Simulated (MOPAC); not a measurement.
# CH4OSn (SMILES [CH3][Sn][OH]): PM6-D3H4 (photon energies (0, 0.65) eV)

What is the energy change on altering one bond length of CH4OSn at PM6-D3H4 (photon energies (0, 0.65) eV)? 

The results are computed with MOPAC 23.2.5.

### 1 The system as given

CH4OSn has 7 atoms, charge 0, and is taken as a singlet. SMILES: `[CH3][Sn][OH]`. The shape comes from GFN2-xTB, which is rough for such elements, and wasn't checked as a minimum. This is one conformer, not always the lowest.

Bond lengths: C1–Sn2 2.283 Å, Sn2–O3 2.028 Å, C1–H4 1.093 Å, C1–H5 1.091 Å, C1–H6 1.092 Å, O3–H7 0.954 Å. Angles: C1–Sn2–O3 97.0°, Sn2–C1–H4 110.1°, Sn2–C1–H5 113.8°, Sn2–C1–H6 111.2°, Sn2–O3–H7 125.2°, H4–C1–H5 106.9°, H4–C1–H6 107.1°, H5–C1–H6 107.5°.

### 2 The response to a field at PM6-D3H4 (photon energies (0, 0.65) eV)

calc.mop reads:

```
1SCF POLAR(E=(0.0,0.65)) CHARGE=0 PM6-D3H4 THREADS=1 AUX(PRECISION=6)
CH4OSn polarizability

C     -0.847950     0.506590    -0.276650
Sn     1.269760     0.137730    -1.044520
O      1.889060    -1.035340     0.489090
H     -1.510670    -0.301560    -0.597880
H     -1.288660     1.438970    -0.632880
H     -0.873470     0.526870     0.814740
H      1.361930    -1.273260     1.248100
```

The run is started by

```sh
mopac calc.mop
```

calc.out, cut to the lines that bear on the results:

```text
MOPAC v23.2.5
PM6-D3H4 CALCULATION RESULTS
[...]
           Empirical Formula: C H4 O Sn  =     7 atoms
      MOLECULAR POINT GROUP   :   C1
[...]
     SCF FIELD WAS ACHIEVED
[...]
          FINAL HEAT OF FORMATION =        -17.69376 KCAL/MOL =     -74.03069 KJ/MOL
          COSMO AREA              =        112.63 SQUARE ANGSTROMS
          COSMO VOLUME            =        102.44 CUBIC ANGSTROMS
          IONIZATION POTENTIAL    =          8.477083 EV
          HOMO LUMO ENERGIES (EV) =         -8.477 -0.645
          NO. OF FILLED LEVELS    =          9
          MOLECULAR WEIGHT        =        150.7320         POINT GROUP:  C1
[...]
              NET ATOMIC CHARGES AND DIPOLE CONTRIBUTIONS
  ATOM NO.   TYPE          CHARGE      No. of ELECS.   s-Pop       p-Pop
    1          C          -0.812819        4.8128     1.13196     3.68086
    2         Sn           0.802253        3.1977     1.83863     1.35912
    3          O          -0.789128        6.7891     1.78536     5.00377
    4          H           0.159130        0.8409     0.84087
    5          H           0.161781        0.8382     0.83822
    6          H           0.157160        0.8428     0.84284
    7          H           0.321623        0.6784     0.67838
 DIPOLE           X         Y         Z       TOTAL
 POINT-CHG.     0.332     1.796    -3.204     3.688
 HYBRID        -2.063    -0.912     2.830     3.619
 SUM           -1.731     0.884    -0.374     1.979
[...]
          CARTESIAN COORDINATES
    NO.       ATOM         X         Y         Z
     1         C       -1.8734   -0.9108    0.0017
     2        Sn        0.0558    0.3093    0.0002
     3         O        1.3413   -1.2589   -0.0010
     4         H       -2.1554   -1.1699   -1.0225
     5         H       -2.7237   -0.3883    0.4425
     6         H       -1.7460   -1.8489    0.5457
     7         H        1.0878   -2.1788    0.0107
 ENERGY OF "REORIENTED" SYSTEM WITHOUT FIELD:      -17.6937602844
[...]
 * JOB ENDED NORMALLY *
[...]
```

Wall time 0.06 s (1 thread of Arm Neoverse N1, shared host).

### 3 The distorted shape

calc.mop reads:

```
PM6-D3H4 SINGLET POLAR(E=(0.0,0.65)) 1SCF THREADS=1 AUX(PRECISION=6)
CH4OSn polarizability

C     -0.584581     0.625461    -0.655872
Sn     1.533129     0.256601    -1.423742
O      2.152429    -0.916469     0.109868
H     -1.247301    -0.182689    -0.977102
H     -1.025291     1.557841    -1.012102
H     -0.610101     0.645741     0.435518
H      1.361930    -1.273260     1.248100
```

The run is started by

```sh
mopac calc.mop
```

calc.out, cut to the lines that bear on the results:

```text
MOPAC v23.2.5
PM6-D3H4 CALCULATION RESULTS
[...]
           Empirical Formula: C H4 O Sn  =     7 atoms
      MOLECULAR POINT GROUP   :   C1
[...]
     SCF FIELD WAS ACHIEVED
[...]
          FINAL HEAT OF FORMATION =         31.36828 KCAL/MOL =     131.24488 KJ/MOL
          COSMO AREA              =        115.59 SQUARE ANGSTROMS
          COSMO VOLUME            =        105.57 CUBIC ANGSTROMS
          IONIZATION POTENTIAL    =          8.249224 EV
          HOMO LUMO ENERGIES (EV) =         -8.249 -0.395
          NO. OF FILLED LEVELS    =          9
          MOLECULAR WEIGHT        =        150.7320         POINT GROUP:  C1
[...]
                             CARTESIAN COORDINATES
   1    C       -0.584581000     0.625461000    -0.655872000
   2   Sn        1.533129000     0.256601000    -1.423742000
   3    O        2.152429000    -0.916469000     0.109868000
   4    H       -1.247301000    -0.182689000    -0.977102000
   5    H       -1.025291000     1.557841000    -1.012102000
   6    H       -0.610101000     0.645741000     0.435518000
   7    H        1.361930000    -1.273260000     1.248100000
           Empirical Formula: C H4 O Sn  =     7 atoms
      MOLECULAR POINT GROUP   :   C1
[...]
              NET ATOMIC CHARGES AND DIPOLE CONTRIBUTIONS
  ATOM NO.   TYPE          CHARGE      No. of ELECS.   s-Pop       p-Pop
    1          C          -0.805910        4.8059     1.13164     3.67427
    2         Sn           0.747998        3.2520     1.83572     1.41628
    3          O          -0.799671        6.7997     1.90409     4.89558
    4          H           0.155627        0.8444     0.84437
    5          H           0.159897        0.8401     0.84010
    6          H           0.149842        0.8502     0.85016
    7          H           0.392217        0.6078     0.60778
 DIPOLE           X         Y         Z       TOTAL
 POINT-CHG.    -0.090     1.147    -1.841     2.171
 HYBRID        -1.975    -0.834     2.648     3.407
 SUM           -2.065     0.313     0.806     2.239
[...]
 * JOB ENDED NORMALLY *
[...]
```

Run time: 0.04 s. Hardware: 1 thread of Arm Neoverse N1, shared host.

### 4 Outcome

Level: PM6-D3H4 (photon energies (0, 0.65) eV).

| quantity | value |
| --- | --- |
| first shape: dipole moment | 1.98 D |
| first shape: HOMO energy | -8.48 eV |
| first shape: LUMO energy | -0.65 eV |
| first shape: HOMO–LUMO gap | 7.83 eV |
| first shape: heat of formation | -17.7 kcal/mol |
| first shape: mean static polarisability | 35.1 bohr³ |
| distorted shape: dipole moment | 2.24 D |
| distorted shape: HOMO energy | -8.25 eV |
| distorted shape: LUMO energy | -0.40 eV |
| distorted shape: HOMO–LUMO gap | 7.85 eV |
| distorted shape: heat of formation | 31.4 kcal/mol |
| distorted shape: mean static polarisability | 39.0 bohr³ |
| energy change with the O3–H7 bond stretched from 0.954 to 1.431 Å | 2.128 eV |

One bond (distorted shape) is far stretched, which a spin-restricted single reference describes badly. With the O3–H7 bond stretched from 0.954 to 1.431 Å the energy rises by 2.13 eV (205 kJ/mol). The first shape isn't relaxed at this level, so the change isn't measured from a minimum. A restricted reference can't describe the breaking bond well at this length.
